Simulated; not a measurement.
# A two-dimensional sheet of AlPCl₂ of the chair type: a line through a two-coordinate scan

How does the energy of a two-dimensional sheet of AlPCl₂ of the chair type (4 atoms in the cell) vary with thickness: height of Cl3 above Cl4, all heights scaled alike, at lattice constant a of the sheet (both vectors scaled alike) = 3.930 Å?

Method: DFT PBE+D3(BJ), scalar-relativistic, plane waves, PAW.

18 further runs of the same task are left out: 18 set aside as unsound or not needed.

**1. The system as given**

Symmetry: P3m1, No. 156, trigonal system. Conventional cell: a = 3.930 Å, b = 3.930 Å, c = 33.960 Å, α = 90.00°, β = 90.00°, γ = 120.00°. Al (site symmetry 3m) has 1 Cl at 2.02 Å and 3 P at 2.39 Å as nearest neighbours. P (site symmetry 3m) is surrounded by 1 Cl at 2.00 Å and 3 Al at 2.39 Å. Cl (site symmetry 3m) has 1 Al at 2.02 Å as nearest neighbours. Cl (site symmetry 3m) has 1 P at 2.00 Å as nearest neighbours.

As a file:

```xyz
4
Lattice="3.9300 0.0000 0.0000 -1.9650 3.4035 0.0000 0.0000 0.0000 33.9600" Properties=species:S:1:pos:R:3 pbc="T T T"
Al    0.0000    2.2690   16.3995
P     1.9650    1.1345   15.6585
Cl    0.0000    2.2690   18.4245
Cl    1.9650    1.1345   13.6585
```

This is the geometry of the first run shown, built on a cell relaxed beforehand with the same method.

**2. The scan**

Atoms count from 1 in the order of the input.

The lattice constant and the thickness of a sheet are varied, nothing relaxed.

- lattice constant a of the sheet (both vectors scaled alike): 7 values from 3.773 to 4.087 Å
- thickness: height of Cl3 above Cl4, all heights scaled alike: 7 values from 4.680 to 5.194 Å

Nothing else is relaxed. Points are written as (first, second).

**3. Point (3.930 Å, 4.766 Å)**

Along c the cell is not periodic, so the sheet has no images above or below.

Input file input.yaml:

```yaml
crystal:
  lattice:
    - [3.93, 0.0, 0.0]
    - [-1.965, 3.4034798369, 0.0]
    - [0.0, 0.0, 33.96]
  atoms:
    - { symbol: Al, position: [0.3333333333, 0.6666666667, 0.4829056052] }
    - { symbol: P, position: [0.6666666667, 0.3333333333, 0.4610860507] }
    - { symbol: Cl, position: [0.3333333333, 0.6666666667, 0.5425344344] }
    - { symbol: Cl, position: [0.6666666667, 0.3333333333, 0.402192856] }
  periodic: [true, true, false]
basis:
  ecutwfc: 420
kpoints:
  mp_grid: { grid: [9, 9, 1] }
hamiltonian:
  xc: pbe
  dispersion: d3bj
scf:
  occupations: { method: gaussian, width: 0.02 }
output:
  forces: true
  stress: true
  eigenvalues: true
```

On the command line:

```
> dft run input.yaml --threads 1 --pin off --max-ram 3072MiB --backend cpu --events-out ev --progress --plain --runs-dir out
```

What it wrote, shortened:

```text
Warning: RAYON_NUM_THREADS=1 ignored (pool sized by the plan → 1); use --threads N
[...]
Pseudopotentials: kind: paw
Pseudopotential: Al, paw, valence charge 3, recommended cutoff 420 eV (normal), Al.paw
Pseudopotential: P, paw, valence charge 5, recommended cutoff 420 eV (normal), P.paw
Pseudopotential: Cl, paw, valence charge 7, recommended cutoff 420 eV (normal), Cl.paw
Functional definition: PBE
[...]
Crystal: 4 atoms, lattice volume = 454.238 Å³
Basis set: ecut = 420 eV, 9005 PW (Γ), exchange–correlation on 54×54×480 points (8 copies of the dense FFT grid, shifted against one another)
Bands: 15, of which v1, the nominal top of the filled ones, is band 11 counted from 1 (10 counted from 0)
Symmetry: 6 space group operations
Space group: P3m1 (ITA 156), of the structure as read, at distance tolerance 7.7e-5 Å
k-points: 12 of 81 (time reversal used)
[...]
SCF iter   1: F=—  HF=-3456.053343 eV  |F-HF|=—  |Δ(HF+E_count)|=         —  Δρ=8.57e-4  dr2=9.44e-3  ethr=1.77e-3  ⟨swp⟩=13.9  Hψ=1871  notcnv=0
[...]
SCF iter   8: F=-3456.052591 eV  HF=-3456.052591 eV  |F-HF|=1.53e-8  |Δ(HF+E_count)|=   1.15e-7  Δρ=2.04e-6  dr2=2.66e-8  ethr=4.55e-10  ⟨swp⟩=8.0  Hψ=1210  notcnv=0
[...]
SCF converged after 8 iterations
Free energy (F): -3456.052591 eV
[...]
E sigma→0 (E₀):  -3456.052591 eV
Fermi energy:    -5.390328 eV
[...]
--- Forces (eV/Å), atoms counted from 1 ---
  atom   1  Al    -0.00000000     0.00000000    -1.01952622
  atom   2  P      0.00000000    -0.00000000     1.04256224
  atom   3  Cl    -0.00000000     0.00000000     1.46853153
  atom   4  Cl    -0.00000000     0.00000000    -1.49165824
[...]
--- 2D stress c σ (N/m, compression-positive) ---
        0.132176       0.000000       0.000000
        0.000000       0.132176       0.000000
        0.000000       0.000000       0.000000
  P = ½ c Tr σ = 0.1322 N/m
--- Band table (eV; the first three rows and the last of 12) ---
  k-point 0: bands = ["-22.5606", "-20.7462", "-16.7093", "-11.9050", "-9.6410", "-9.3412", "-9.3412", "-7.8002", "-7.8002", "-6.3219", "-6.3219", "-4.4589", "-2.7793", "-1.4554", "-1.4554"]
[...]
```

It took 9.6 s on 1 thread of Arm Neoverse V1, shared host; peak memory 0.48 GiB.

Read from this run: gap on the mesh 1.86 eV; ionisation potential 6.95 eV (top face), 5.69 eV (bottom face); electron affinity 5.09 eV (top face), 3.83 eV (bottom face).

**4. Point (3.930 Å, 4.851 Å)**

Input file input.yaml:

```yaml
crystal:
  lattice:
    - [3.93, 0.0, 0.0]
    - [-1.965, 3.4034798369, 0.0]
    - [0.0, 0.0, 33.96]
  atoms:
    - { symbol: Al, position: [0.3333333333, 0.6666666667, 0.4830936174] }
    - { symbol: P, position: [0.6666666667, 0.3333333333, 0.4608849186] }
    - { symbol: Cl, position: [0.3333333333, 0.6666666667, 0.5437859067] }
    - { symbol: Cl, position: [0.6666666667, 0.3333333333, 0.4009413837] }
  periodic: [true, true, false]
basis:
  ecutwfc: 420
kpoints:
  mp_grid: { grid: [9, 9, 1] }
hamiltonian:
  xc: pbe
  dispersion: d3bj
scf:
  occupations: { method: gaussian, width: 0.02 }
output:
  forces: true
  stress: true
  eigenvalues: true
```

On the command line:

```
> dft run input.yaml --threads 1 --pin off --max-ram 3072MiB --backend cpu --events-out ev --progress --plain --runs-dir out
```

What it wrote:

```text
Warning: RAYON_NUM_THREADS=1 ignored (pool sized by the plan → 1); use --threads N
Engine: dft, aarch64-unknown-linux-gnu
[... 5 set-up lines as earlier in the session ...]
  parameter kappa = 0.804
  parameter beta = 0.06672455060314922
  exchange = pbe_x(kappa = kappa, mu = beta*pi^2/3)
  correlation = pbe_c(beta = beta)
Crystal: 4 atoms, lattice volume = 454.238 Å³
Basis set: ecut = 420 eV, 9005 PW (Γ), exchange–correlation on 54×54×480 points (8 copies of the dense FFT grid, shifted against one another)
Bands: 15, of which v1, the nominal top of the filled ones, is band 11 counted from 1 (10 counted from 0)
[... 2 set-up lines as earlier in the session ...]
k-points: 12 of 81 (time reversal used)
Non-local potential: Al, projectors of the file, l = 0: 2, l = 1: 2, l = 2: 1
Non-local potential: P, projectors of the file, l = 0: 2, l = 1: 2, l = 2: 2
Non-local potential: Cl, projectors of the file, l = 0: 2, l = 1: 2, l = 2: 2
PAW form: soft (Blöchl's): semilocal exchange-correlation on the pseudo side does not see the compensation charge
PAW one-centre angular grid: Al, 110 points (default); XC on 64 Gauss nodes
PAW one-centre angular grid: P, 110 points (default); XC on 64 Gauss nodes
PAW one-centre angular grid: Cl, 110 points (default); XC on 64 Gauss nodes
Initial density: superposition of atomic densities (neutral atoms: chi_scale 0, normalization atom), corrected by the library's trained network
Initial wavefunctions: pseudopotential atomic-orbital guess
Functional: x = pbe(κ = 0.804, μ = 0.2195149727645171), c = pbe(β = 0.06672455060314922)
SCF iter   1: F=—  HF=-3456.133589 eV  |F-HF|=—  |Δ(HF+E_count)|=         —  Δρ=8.03e-4  dr2=6.21e-3  ethr=1.77e-3  ⟨swp⟩=13.7  Hψ=1868  notcnv=0
preconditioner: auto → none  [insulator: Δε(μ)=1.889 eV  Ē_g=10.328 eV  σ=0.020 eV  W_gap=1.00  n_scr=16 (ndim 8)  ℏωp=8.2 eV  f_vac=0.752  D(μ)=0.00/eV (n_scr^D=0)  ε∞_Penn≈1.6]
SCF iter   2: F=—  HF=-3456.134642 eV  |F-HF|=—  |Δ(HF+E_count)|=   1.05e-3  Δρ=6.15e-4  dr2=5.51e-3  ethr=2.82e-5  ⟨swp⟩=4.9  Hψ=621  notcnv=0
SCF iter   3: F=—  HF=-3456.133656 eV  |F-HF|=—  |Δ(HF+E_count)|=   9.86e-4  Δρ=3.12e-4  dr2=6.38e-4  ethr=2.50e-5  ⟨swp⟩=3.0  Hψ=321  notcnv=0
SCF iter   4: F=—  HF=-3456.134047 eV  |F-HF|=—  |Δ(HF+E_count)|=   3.91e-4  Δρ=1.82e-4  dr2=8.67e-4  ethr=2.90e-6  ⟨swp⟩=3.5  Hψ=400  notcnv=0
SCF iter   5: F=—  HF=-3456.134035 eV  |F-HF|=—  |Δ(HF+E_count)|=   1.22e-5  Δρ=5.99e-5  dr2=2.39e-5  ethr=2.90e-6  ⟨swp⟩=2.6  Hψ=283  notcnv=0
SCF iter   6: F=—  HF=-3456.133965 eV  |F-HF|=—  |Δ(HF+E_count)|=   7.01e-5  Δρ=2.05e-5  dr2=2.14e-6  ethr=1.09e-7  ⟨swp⟩=3.2  Hψ=406  notcnv=0
SCF iter   7: F=-3456.133969 eV  HF=-3456.133969 eV  |F-HF|=4.95e-8  |Δ(HF+E_count)|=   4.41e-6  Δρ=3.49e-6  dr2=6.34e-8  ethr=4.55e-10  ⟨swp⟩=8.9  Hψ=1323  notcnv=0
SCF 1 converged in 7 iterations: F = -3456.133969 eV  dr2 = 6.34e-8
SCF converged after 7 iterations
Free energy (F): -3456.133969 eV
Harris-Foulkes:  -3456.133969 eV  (|F-HF|=4.95e-8)
Internal energy: -3456.133969 eV  (E = F + TS)
E sigma→0 (E₀):  -3456.133969 eV
Fermi energy:    -5.491893 eV
--- Per-component energies (eV) ---
  E_band       = -266.315922
  E_kinetic    = 416.775622
  E_local      = -20864.954076  (includes V_loc(G=0)·N_el)
  E_nonlocal   = 101.499146
  E_hartree    = 10209.273167
  E_xc         = -315.198142
  E_vxc        = -333.206384  (∫ρ·V_xc dr)
  E_paw        = -2355.382064  (= ΣΔE_a)
  E_vpaw       = -4.974767  (= ΣTr[D̂ρ^β])
  E_aug_tail   = 0.000182  (compensation charges beyond the density's cutoff)
  E_ewald      = 9352.531287
  E_disp       = -0.679090  (pairwise vdW)
  E_smearing   = -0.000000  (= −TS)
  E_closure    = -0.000000  (closes the sum)
  Σ components = -3456.133969   (vs F -3456.133969, Δ=0.00e0)
--- Forces (eV/Å), atoms counted from 1 ---
  atom   1  Al    -0.00000000     0.00000000    -0.46457619
  atom   2  P      0.00000000    -0.00000000     0.47127345
  atom   3  Cl    -0.00000000     0.00000000     0.68181934
  atom   4  Cl    -0.00000000     0.00000000    -0.68866069
  max |Σ_I F_I| component: 1.44e-4 eV/Å
--- 2D stress c σ (N/m, compression-positive) ---
        0.059658       0.000000       0.000000
        0.000000       0.059658       0.000000
        0.000000       0.000000       0.000000
  P = ½ c Tr σ = 0.0597 N/m
--- Band table (eV; the first three rows and the last of 12) ---
  k-point 0: bands = ["-22.4134", "-20.6886", "-16.8158", "-11.8877", "-9.6478", "-9.2480", "-9.2480", "-7.7554", "-7.7554", "-6.4359", "-6.4359", "-4.5480", "-3.0181", "-1.5322", "-1.5322"]
  k-point 1: bands = ["-22.3913", "-20.6660", "-16.7382", "-11.8624", "-9.6778", "-9.5179", "-9.3063", "-7.9471", "-7.8082", "-6.9126", "-6.5255", "-4.2276", "-2.6761", "-1.6343", "-1.1541"]
  k-point 2: bands = ["-22.3347", "-20.6078", "-16.5222", "-11.8119", "-10.2229", "-9.7174", "-9.4497", "-8.3516", "-7.9357", "-7.6433", "-6.7143", "-3.8443", "-2.7528", "-0.7743", "-0.5120"]
  k-point 11: bands = ["-22.1946", "-20.4634", "-15.8298", "-11.8104", "-11.0515", "-10.7468", "-9.8837", "-8.9853", "-8.4019", "-8.3297", "-7.8301", "-2.9440", "-0.8813", "-0.6431", "-0.1355"]
```

Wall time 9.1 s (1 thread of Arm Neoverse V1, shared host); peak memory 0.47 GiB.

This gives gap on the mesh 1.89 eV; ionisation potential 7.06 eV (top face), 5.81 eV (bottom face); electron affinity 5.17 eV (top face), 3.92 eV (bottom face).

**5. The run at (3.930 Å, 5.022 Å)**

Input file input.yaml:

```yaml
crystal:
  lattice:
    - [3.93, 0.0, 0.0]
    - [-1.965, 3.4034798369, 0.0]
    - [0.0, 0.0, 33.96]
  atoms:
    - { symbol: Al, position: [0.3333333333, 0.6666666667, 0.4834718539] }
    - { symbol: P, position: [0.6666666667, 0.3333333333, 0.4604802882] }
    - { symbol: Cl, position: [0.3333333333, 0.6666666667, 0.5463035745] }
    - { symbol: Cl, position: [0.6666666667, 0.3333333333, 0.3984237159] }
  periodic: [true, true, false]
basis:
  ecutwfc: 420
kpoints:
  mp_grid: { grid: [9, 9, 1] }
hamiltonian:
  xc: pbe
  dispersion: d3bj
scf:
  occupations: { method: gaussian, width: 0.02 }
output:
  forces: true
  stress: true
  eigenvalues: true
  write_density: true
  write_potential: true
  elf: true
  volumetric_format: npy
```

On the command line:

```
> dft run input.yaml --threads 1 --pin off --max-ram 3072MiB --backend cpu --events-out ev --progress --plain --runs-dir out
```

What it wrote:

```text
Warning: RAYON_NUM_THREADS=1 ignored (pool sized by the plan → 1); use --threads N
[... 10 set-up lines as earlier in the session ...]
Crystal: 4 atoms, lattice volume = 454.238 Å³
Basis set: ecut = 420 eV, 9005 PW (Γ), exchange–correlation on 54×54×480 points (8 copies of the dense FFT grid, shifted against one another)
Bands: 15, of which v1, the nominal top of the filled ones, is band 11 counted from 1 (10 counted from 0)
[... 2 set-up lines as earlier in the session ...]
k-points: 12 of 81 (time reversal used)
[... 10 set-up lines as earlier in the session ...]
SCF iter   1: F=—  HF=-3456.135198 eV  |F-HF|=—  |Δ(HF+E_count)|=         —  Δρ=8.00e-4  dr2=3.66e-3  ethr=1.77e-3  ⟨swp⟩=13.5  Hψ=1877  notcnv=0
preconditioner: auto → none  [insulator: Δε(μ)=1.861 eV  Ē_g=9.994 eV  σ=0.020 eV  W_gap=1.00  n_scr=16 (ndim 8)  ℏωp=8.2 eV  f_vac=0.747  D(μ)=0.00/eV (n_scr^D=0)  ε∞_Penn≈1.7]
SCF iter   2: F=—  HF=-3456.136494 eV  |F-HF|=—  |Δ(HF+E_count)|=   1.30e-3  Δρ=4.86e-4  dr2=2.36e-3  ethr=1.66e-5  ⟨swp⟩=4.5  Hψ=610  notcnv=0
SCF iter   3: F=—  HF=-3456.136367 eV  |F-HF|=—  |Δ(HF+E_count)|=   1.27e-4  Δρ=2.88e-4  dr2=6.57e-4  ethr=1.07e-5  ⟨swp⟩=2.2  Hψ=297  notcnv=0
SCF iter   4: F=—  HF=-3456.136607 eV  |F-HF|=—  |Δ(HF+E_count)|=   2.39e-4  Δρ=1.58e-4  dr2=6.43e-4  ethr=2.99e-6  ⟨swp⟩=3.2  Hψ=336  notcnv=0
SCF iter   5: F=—  HF=-3456.136601 eV  |F-HF|=—  |Δ(HF+E_count)|=   6.17e-6  Δρ=5.75e-5  dr2=2.36e-5  ethr=2.92e-6  ⟨swp⟩=1.6  Hψ=207  notcnv=0
SCF iter   6: F=—  HF=-3456.136559 eV  |F-HF|=—  |Δ(HF+E_count)|=   4.12e-5  Δρ=2.23e-5  dr2=2.07e-6  ethr=1.07e-7  ⟨swp⟩=3.4  Hψ=402  notcnv=0
SCF iter   7: F=—  HF=-3456.136565 eV  |F-HF|=—  |Δ(HF+E_count)|=   5.24e-6  Δρ=1.49e-5  dr2=2.09e-6  ethr=9.42e-9  ⟨swp⟩=2.6  Hψ=352  notcnv=0
SCF iter   8: F=—  HF=-3456.136564 eV  |F-HF|=—  |Δ(HF+E_count)|=   2.53e-7  Δρ=6.80e-6  dr2=5.37e-7  ethr=9.42e-9  ⟨swp⟩=2.4  Hψ=283  notcnv=0
SCF iter   9: F=—  HF=-3456.136564 eV  |F-HF|=—  |Δ(HF+E_count)|=   9.54e-8  Δρ=3.36e-6  dr2=1.16e-7  ethr=2.44e-9  ⟨swp⟩=2.4  Hψ=262  notcnv=0
SCF iter  10: F=-3456.136564 eV  HF=-3456.136564 eV  |F-HF|=5.91e-10  |Δ(HF+E_count)|=   2.55e-8  Δρ=2.09e-7  dr2=2.38e-10  ethr=4.55e-10  ⟨swp⟩=15.2  Hψ=1822  notcnv=0
SCF 1 converged in 10 iterations: F = -3456.136564 eV  dr2 = 2.38e-10
SCF converged after 10 iterations
Free energy (F): -3456.136564 eV
Harris-Foulkes:  -3456.136564 eV  (|F-HF|=5.91e-10)
Internal energy: -3456.136564 eV  (E = F + TS)
E sigma→0 (E₀):  -3456.136564 eV
Fermi energy:    -5.719944 eV
--- Per-component energies (eV) ---
  E_band       = -265.890159
  E_kinetic    = 413.661430
  E_local      = -20610.509118  (includes V_loc(G=0)·N_el)
  E_nonlocal   = 100.983532
  E_hartree    = 10083.210880
  E_xc         = -314.070566
  E_vxc        = -331.733725  (∫ρ·V_xc dr)
  E_paw        = -2355.083092  (= ΣΔE_a)
  E_vpaw       = -4.714284  (= ΣTr[D̂ρ^β])
  E_aug_tail   = 0.000182  (compensation charges beyond the density's cutoff)
  E_ewald      = 9226.336025
  E_disp       = -0.665836  (pairwise vdW)
  E_smearing   = -0.000000  (= −TS)
  E_closure    = -0.000000  (closes the sum)
  Σ components = -3456.136564   (vs F -3456.136564, Δ=0.00e0)
--- Forces (eV/Å), atoms counted from 1 ---
  atom   1  Al    -0.00000000     0.00000000     0.37678077
  atom   2  P      0.00000000    -0.00000000    -0.38177717
  atom   3  Cl    -0.00000000     0.00000000    -0.58025199
  atom   4  Cl    -0.00000000     0.00000000     0.58523051
  max |Σ_I F_I| component: 1.79e-5 eV/Å
--- 2D stress c σ (N/m, compression-positive) ---
       -0.064651       0.000000       0.000000
        0.000000      -0.064651       0.000000
        0.000000       0.000000       0.000000
  P = ½ c Tr σ = -0.0647 N/m
--- Band table (eV; the first three rows and the last of 12) ---
  k-point 0: bands = ["-22.1484", "-20.5826", "-17.0243", "-11.8462", "-9.6546", "-9.0806", "-9.0806", "-7.6765", "-7.6765", "-6.6510", "-6.6510", "-4.7891", "-3.4450", "-1.6902", "-1.6902"]
  k-point 1: bands = ["-22.1262", "-20.5601", "-16.9434", "-11.8186", "-9.6788", "-9.3690", "-9.1410", "-7.8860", "-7.7324", "-7.1135", "-6.7385", "-4.5628", "-3.0081", "-1.7909", "-1.3123"]
  k-point 2: bands = ["-22.0691", "-20.5023", "-16.7174", "-11.7637", "-10.1570", "-9.6697", "-9.2905", "-8.3360", "-7.8675", "-7.7943", "-6.9201", "-4.2525", "-3.0327", "-0.9401", "-0.6044"]
  k-point 11: bands = ["-21.9280", "-20.3588", "-15.9861", "-11.8349", "-11.0182", "-10.6650", "-9.7859", "-8.9462", "-8.4666", "-8.3794", "-7.9646", "-3.5342", "-1.1681", "-1.1095", "-0.1882"]
```

It took 14 s on 1 thread of Arm Neoverse V1, shared host; peak memory 0.48 GiB.

This gives gap on the mesh 1.86 eV; ionisation potential 7.27 eV (top face), 6.04 eV (bottom face); electron affinity 5.40 eV (top face), 4.17 eV (bottom face).

Plane-averaged electrostatic potential energy of an electron across the slab, counted from the valence-band top:

(z (Å), V (eV)): (7.64, 6.04), (7.92, 6.04), (8.21, 6.04), (8.77, 6.04), (9.06, 6.04), (9.34, 6.04), (9.62, 6.04), (9.91, 6.04), (10.47, 6.03), (10.75, 6.03), (11.04, 6.03), (11.32, 6.02), (11.60, 6.00), (12.17, 5.79), (12.45, 5.34), (12.74, 4.03), (13.02, 1.05), (13.30, -1.55), (13.87, -1.28), (14.15, 1.33), (14.43, 3.02), (14.72, 2.26), (15.00, -0.74), (15.57, -8.39), (15.85, -9.36), (16.13, -7.12), (16.41, -4.10), (16.98, -0.82), (17.26, 1.78), (17.55, 3.55), (17.83, 3.10), (18.11, 0.56), (18.68, -1.24), (18.96, 0.88), (19.24, 4.14), (19.53, 6.18), (19.81, 6.87), (20.38, 7.21), (20.66, 7.25), (20.94, 7.26), (21.23, 7.26), (21.51, 7.26), (22.07, 7.27), (22.36, 7.27), (22.64, 7.27), (22.92, 7.27), (23.21, 7.27), (23.77, 7.27), (24.06, 7.27), (24.34, 7.27)

Density in a lattice plane of the grid's cell (edges 3.93 and 33.96 Å, at 0.333 of the third edge), which holds P and Cl.

Ten even steps from ' ' (0.00 e/Å³) to '@' (1.59 e/Å³):
```
            
            
            
            
            
            
            
            
  ..        
            
..  ..--::--
    ..@@  @@
            
            
            
            
            
            
            
            
```
Columns run along the first of these edges and rows up along the second, over one cell in 6 and 20 even steps from the bottom left corner. Atoms in the plane (fractional): P at (0.67, 0.46), Cl at (0.67, 0.40).

ELF in the same plane.

Ten even steps from '0' (0.00) to '9' (0.89):
```
000000
000000
000000
000000
000000
000000
000000
000000
797101
112222
616717
807939
000121
000000
000000
000000
000000
000000
000000
000000
```
Columns run along the first of these edges and rows up along the second, over one cell in 6 and 20 even steps from the bottom left corner. Atoms in the plane (fractional): P at (0.67, 0.46), Cl at (0.67, 0.40).

Both are smooth fields of the valence electrons: close to the nuclei they are not physical.

The highest ELF values outside the cores: 0.97 on the P–Al line, 1.2 Å from P; 0.92 beside Cl, off the lines to its neighbours, 0.8 Å from Cl; 0.90 in the shell around Cl, 0.8 Å from Cl.

[end of part 1 of 2]
